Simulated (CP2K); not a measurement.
**C2H6Se (SMILES C[Se]C) at revPBE-D3(BJ)/TZV2P-MOLOPT-PBE-GTH (core potential)**

Aim: the energy change on altering one bond length of C2H6Se at revPBE-D3(BJ)/TZV2P-MOLOPT-PBE-GTH (core potential), from 2 runs. 

Program for the calculation: CP2K 2026.2.

**1. The system as given**

The species is C2H6Se (9 atoms), meant as a singlet with charge 0. SMILES: `C[Se]C`. The shape is that of a PBE0-D4/def2-TZVP optimisation.

Bond lengths: C1–Se2 1.940 Å, Se2–C3 1.940 Å, C1–H4 1.090 Å, C1–H5 1.089 Å, C1–H6 1.090 Å, C3–H7 1.090 Å, C3–H8 1.090 Å, C3–H9 1.089 Å. Some angles: C1–Se2–C3 96.9°, Se2–C1–H4 110.4°, Se2–C1–H5 107.0°, Se2–C1–H6 110.4°, Se2–C3–H7 110.4°, Se2–C3–H8 110.4°, Se2–C3–H9 107.0°, H4–C1–H5 109.3°, H4–C1–H6 110.4°, H5–C1–H6 109.3°.

**2. A single-point energy at revPBE-D3(BJ)/TZV2P-MOLOPT-PBE-GTH (core potential)**

The input, qs.inp:

```
&FORCE_EVAL
 METHOD Quickstep
 &DFT
  BASIS_SET_FILE_NAME BASIS_MOLOPT_UZH
  POTENTIAL_FILE_NAME POTENTIAL_UZH
  CHARGE 0
  MULTIPLICITY 1
  &QS
   METHOD GPW
   EPS_DEFAULT 1.0E-10
  &END QS
  &MGRID
   CUTOFF 400
   REL_CUTOFF 50
   NGRIDS 4
  &END MGRID
  &POISSON
   PERIODIC NONE
   POISSON_SOLVER MULTIPOLE
  &END POISSON
  &SCF
   SCF_GUESS ATOMIC
   EPS_SCF 1.0E-06
   MAX_SCF 100
   ADDED_MOS 5
   &DIAGONALIZATION
    ALGORITHM STANDARD
   &END DIAGONALIZATION
   &MIXING
    METHOD DIRECT_P_MIXING
    ALPHA 0.4
   &END MIXING
  &END SCF
  &XC
   &XC_FUNCTIONAL
    &PBE
     PARAMETRIZATION REVPBE
    &END PBE
   &END XC_FUNCTIONAL
   &VDW_POTENTIAL
    POTENTIAL_TYPE PAIR_POTENTIAL
    &PAIR_POTENTIAL
     TYPE DFTD3(BJ)
     PARAMETER_FILE_NAME dftd3.dat
     REFERENCE_FUNCTIONAL revPBE
     R_CUTOFF 15
    &END PAIR_POTENTIAL
   &END VDW_POTENTIAL
  &END XC
  &PRINT
   &MOMENTS
    PERIODIC F
    REFERENCE COM
    MAX_MOMENT 1
   &END MOMENTS
   &MO ON
    ENERGIES T
    OCCUPATION_NUMBERS T
    NDIGITS 6
    &EACH
     QS_SCF 0
    &END EACH
    ADD_LAST NUMERIC
   &END MO
   &HIRSHFELD OFF
   &END HIRSHFELD
  &END PRINT
 &END DFT
 &SUBSYS
  &CELL
   ABC [angstrom] 9.9 10 10.7
   PERIODIC NONE
  &END CELL
  &COORD
   C     -0.594400     0.668400    -1.138000
   Se     1.137100     0.569700    -0.268200
   C      0.625700    -0.672800     1.131400
   H     -0.892600    -0.313800    -1.503200
   H     -0.489400     1.349300    -1.982000
   H     -1.343000     1.060700    -0.450400
   H     -0.158200    -0.242200     1.753800
   H      0.291600    -1.615500     0.699100
   H      1.511500    -0.850200     1.740300
  &END COORD
  &TOPOLOGY
   &CENTER_COORDINATES
   &END CENTER_COORDINATES
  &END TOPOLOGY
  &KIND C
   BASIS_SET TZV2P-MOLOPT-PBE-GTH-q4
   POTENTIAL GTH-PBE-q4
  &END KIND
  &KIND Se
   BASIS_SET TZV2P-MOLOPT-PBE-GTH-q6
   POTENTIAL GTH-PBE-q6
  &END KIND
  &KIND H
   BASIS_SET TZV2P-MOLOPT-PBE-GTH-q1
   POTENTIAL GTH-PBE-q1
  &END KIND
 &END SUBSYS
&END FORCE_EVAL

&GLOBAL
 PROJECT qs
 RUN_TYPE ENERGY
 PRINT_LEVEL MEDIUM
&END GLOBAL
```

Run with:

```console
$ OMP_NUM_THREADS=1 cp2k.psmp -i qs.inp > qs.out 2>&1
```

What it wrote:

```text
CP2K| version string:                                       CP2K version 2026.2
[...]
 GLOBAL| Method name                                                        CP2K
[...]
 GLOBAL| Run type                                                         ENERGY
[...]
 DFT| Spin restricted Kohn-Sham (RKS) calculation                            RKS
 DFT| Multiplicity                                                             1
[...]
 DFT| Charge                                                                   0
[...]
 FUNCTIONAL| PBE:
[...]
 QS| Method:                                                                 GPW
[...]
 QS| Density cutoff [a.u.]:                                                200.0
[...]
 QS| Relative density cutoff [a.u.]:                                        25.0
[...]
                             - Atoms:                                          9
[...]
                             - Spherical basis functions:                    171
[...]
 Number of electrons:                                                         20
[...]
     1 P_Mix/Diag. 0.40E+00    1.1     0.75394050       -23.9485679670 -2.39E+01
[...]
    13 DIIS/Diag.  0.89E-06    1.5     0.00000066       -24.4160116857 -2.14E-12
  *** SCF run converged in    13 steps ***
[...]
  Overlap energy of the core charge distribution:               0.00000198221476
  Self energy of the core charge distribution:                -54.99666400827085
  Core Hamiltonian energy:                                     15.86939587117021
  Hartree energy:                                              22.48496518494288
  Exchange-correlation energy:                                 -7.75836383219533
  Dispersion energy:                                           -0.01534688351193
  Total energy:                                               -24.41601168565026
[...]
                     Mulliken Population Analysis
 #  Atom  Element  Kind  Atomic population                           Net charge
       1     C        1          3.907439                              0.092561
       2     Se       2          6.241664                             -0.241664
       3     C        1          3.907049                              0.092951
       4     H        3          0.995737                              0.004263
       5     H        3          0.980406                              0.019594
       6     H        3          0.995685                              0.004315
       7     H        3          0.996155                              0.003845
       8     H        3          0.995622                              0.004378
       9     H        3          0.980242                              0.019758
 # Total charge                             20.000000                 -0.000000
[...]
  Dipole moment [Debye]
    X= -0.1260179E+01 Y= -0.6487103E+00 Z=  0.2950824E+00  Total=      1.4477400
 ENERGY| Total FORCE_EVAL ( QS ) energy [hartree]            -24.416011685650265
[...]
```

Wall time 19 s (1 thread of Arm Neoverse V2, shared host); peak memory 0.83 GiB.

**3. The distorted shape**

The input, molecule.xyz:

```xyz
9

C     -0.646897     0.327971    -0.716026
Se     1.084603     0.229271     0.153774
C      0.573203    -1.013229     1.553374
H     -0.945097    -0.654229    -1.081226
H     -0.489400     1.349300    -1.982000
H     -1.395497     0.720271    -0.028426
H     -0.210697    -0.582629     2.175774
H      0.239103    -1.955929     1.121074
H      1.459003    -1.190629     2.162274
```

The input, qs.inp:

```
&GLOBAL
  PROJECT qs
  RUN_TYPE ENERGY
  PRINT_LEVEL MEDIUM
&END GLOBAL

&FORCE_EVAL
  METHOD Quickstep
  &DFT
    BASIS_SET_FILE_NAME BASIS_MOLOPT_UZH
    POTENTIAL_FILE_NAME POTENTIAL_UZH
    &QS
      METHOD GPW
      EPS_DEFAULT 1.0E-10
    &END QS
    &MGRID
      CUTOFF 400
      REL_CUTOFF 50
      NGRIDS 4
    &END MGRID
    &POISSON
      PERIODIC NONE
      POISSON_SOLVER MULTIPOLE
    &END POISSON
    &SCF
      SCF_GUESS ATOMIC
      EPS_SCF 1.0E-06
      MAX_SCF 80
      ADDED_MOS 3
      &DIAGONALIZATION
        ALGORITHM STANDARD
      &END DIAGONALIZATION
      &MIXING
        METHOD PULAY_MIXING
        ALPHA 0.2
        NBUFFER 8
      &END MIXING
    &END SCF
    &XC
      &XC_FUNCTIONAL
        &PBE
          PARAMETRIZATION REVPBE
        &END PBE
      &END XC_FUNCTIONAL
      &VDW_POTENTIAL
        POTENTIAL_TYPE PAIR_POTENTIAL
        &PAIR_POTENTIAL
          TYPE DFTD3(BJ)
          PARAMETER_FILE_NAME dftd3.dat
          REFERENCE_FUNCTIONAL revPBE
          R_CUTOFF 15
        &END PAIR_POTENTIAL
      &END VDW_POTENTIAL
    &END XC
    &PRINT
      &MOMENTS
        PERIODIC F
        REFERENCE COM
        MAX_MOMENT 1
      &END MOMENTS
      &MO ON
        ENERGIES T
        OCCUPATION_NUMBERS T
        NDIGITS 6
        &EACH
          QS_SCF 0
        &END EACH
        ADD_LAST NUMERIC
      &END MO
      &HIRSHFELD OFF
      &END HIRSHFELD
    &END PRINT
  &END DFT
  &SUBSYS
    &CELL
      ABC 9.9 10.3 11.2
      PERIODIC NONE
    &END CELL
    &TOPOLOGY
      COORD_FILE_NAME molecule.xyz
      COORD_FILE_FORMAT XYZ
      &CENTER_COORDINATES
      &END CENTER_COORDINATES
    &END TOPOLOGY
    &KIND C
      BASIS_SET TZV2P-MOLOPT-PBE-GTH-q4
      POTENTIAL GTH-PBE-q4
    &END KIND
    &KIND Se
      BASIS_SET TZV2P-MOLOPT-PBE-GTH-q6
      POTENTIAL GTH-PBE-q6
    &END KIND
    &KIND H
      BASIS_SET TZV2P-MOLOPT-PBE-GTH-q1
      POTENTIAL GTH-PBE-q1
    &END KIND
  &END SUBSYS
&END FORCE_EVAL
```

Run with:

```console
$ OMP_NUM_THREADS=1 cp2k.psmp -i qs.inp > qs.out 2>&1
```

What it wrote (excerpt; [...] marks lines left out):

```text
CP2K| version string:                                       CP2K version 2026.2
[...]
 GLOBAL| Method name                                                        CP2K
[...]
 GLOBAL| Run type                                                         ENERGY
[...]
 DFT| Spin restricted Kohn-Sham (RKS) calculation                            RKS
 DFT| Multiplicity                                                             1
[...]
 DFT| Charge                                                                   0
[...]
 FUNCTIONAL| PBE:
[...]
 QS| Method:                                                                 GPW
[...]
 QS| Density cutoff [a.u.]:                                                200.0
[...]
 QS| Relative density cutoff [a.u.]:                                        25.0
[...]
                             - Atoms:                                          9
[...]
                             - Spherical basis functions:                    171
[...]
 Number of electrons:                                                         20
[...]
     1 NoMix/Diag. 0.20E+00    1.1     0.74199817       -23.8763262355 -2.39E+01
[...]
    20 Pulay/Diag. 0.20E+00    1.3     0.00000047       -24.3460000128 -1.49E-07
  *** SCF run converged in    20 steps ***
[...]
  Overlap energy of the core charge distribution:               0.00000165618322
  Self energy of the core charge distribution:                -54.99666400827085
  Core Hamiltonian energy:                                     15.55978313933028
  Hartree energy:                                              22.73773332308212
  Exchange-correlation energy:                                 -7.63007419931351
  Dispersion energy:                                           -0.01677992381682
  Total energy:                                               -24.34600001280556
[...]
                     Mulliken Population Analysis
 #  Atom  Element  Kind  Atomic population                           Net charge
       1     C        1          3.979348                              0.020652
       2     Se       2          6.226109                             -0.226109
       3     C        1          3.912875                              0.087125
[...]
  Dipole moment [Debye]
    X= -0.1151960E+01 Y= -0.9130508E+00 Z=  0.6886730E+00  Total=      1.6232508
 ENERGY| Total FORCE_EVAL ( QS ) energy [hartree]            -24.346000012805558
[...]
```

Run time: 32 s. Hardware: 1 thread of Arm Neoverse V2, shared host; peak memory 1.4 GiB.

**4. What came out**

At revPBE-D3(BJ)/TZV2P-MOLOPT-PBE-GTH (core potential):

| quantity | value |
| --- | --- |
| first shape: total energy | -24.41601 Eh |
| first shape: dipole moment | 1.45 D |
| first shape: HOMO energy | -4.75 eV |
| first shape: LUMO energy | -0.18 eV |
| first shape: HOMO–LUMO gap | 4.56 eV |
| first shape: dispersion energy | -40.29 kJ/mol |
| distorted shape: total energy | -24.34600 Eh |
| distorted shape: dipole moment | 1.62 D |
| distorted shape: HOMO energy | -4.83 eV |
| distorted shape: LUMO energy | -1.35 eV |
| distorted shape: HOMO–LUMO gap | 3.48 eV |
| distorted shape: dispersion energy | -44.06 kJ/mol |
| energy change with the C1–H5 bond stretched from 1.089 to 1.634 Å | 1.905 eV |

In words: One bond (distorted shape) is far stretched, which a spin-restricted single reference describes badly; a broken-symmetry solution may lie lower. With the C1–H5 bond stretched from 1.089 to 1.634 Å the energy rises by 1.91 eV (184 kJ/mol). The first shape isn't relaxed at this level, so the change isn't measured from a minimum. 
